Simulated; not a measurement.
# CdAg: the cost of one run

Program: an electronic-structure code. Level of theory: DFT PBEsol, scalar-relativistic, plane waves, PAW. These are calculated values, not measurements.

## 1. The structure to begin with

It takes space group R-3m (No. 166, trigonal). The conventional cell has a = 3.021 Å, b = 3.021 Å, c = 14.350 Å, α = 90.00°, β = 90.00°, γ = 120.00°. Cd (site symmetry -3m) has 6 Ag at 2.96 Å and 6 Cd at 3.02 Å as nearest neighbours. Around Ag (site symmetry -3m) lie 6 Cd at 2.96 Å and 6 Ag at 3.02 Å.

Structure file:

```cif
data_structure
_symmetry_space_group_name_H-M 'R-3m:H'
_symmetry_Int_Tables_number 166
_cell_length_a 3.0214
_cell_length_b 3.0214
_cell_length_c 14.3502
_cell_angle_alpha 90.000
_cell_angle_beta 90.000
_cell_angle_gamma 120.000
_cell_volume 113.45
loop_
_atom_site_label
_atom_site_type_symbol
_atom_site_symmetry_multiplicity
_atom_site_Wyckoff_symbol
_atom_site_fract_x
_atom_site_fract_y
_atom_site_fract_z
_atom_site_occupancy
Cd1 Cd 3 b 0.66667 0.33333 0.83333 1
Ag1 Ag 3 a 0.00000 0.00000 0.00000 1
```

The structure comes from the Materials Project (structure only).

## 2. Random moves and strain, cell strained

The change: strain xx, yy, zz, yz, xz, xy = +1.2, -3.7, +0.3, +1.8, +3.0, -0.3 %; atoms moved by 0.15 Å root mean square, at most 0.15 Å.

input.yaml

```yaml
crystal:
  lattice:
    - [1.6700263047, 0.9205749114, 4.8592030886]
    - [-1.3879421948, 0.9290952861, 4.7685608052]
    - [0.1484209158, -1.5950982256, 4.7674631554]
  atoms:
    - { symbol: Cd, position: [0.5008167986, 0.4506613984, 0.5300955373] }
    - { symbol: Ag, position: [-0.0008167986, 0.0493386016, -0.0300955373] }
basis:
  ecutwfc: 420
kpoints:
  mp_grid: { grid: [14, 14, 14] }
hamiltonian:
  xc: pbesol
scf:
  occupations: { method: gaussian, width: 0.1 }
output:
  forces: true
  stress: true
  eigenvalues: true
  populations: true
```

Q: Estimate wall time and peak memory on 1 thread of an x86-64 CPU, shared host.

About 51 s, with a peak of 1.2 GiB.
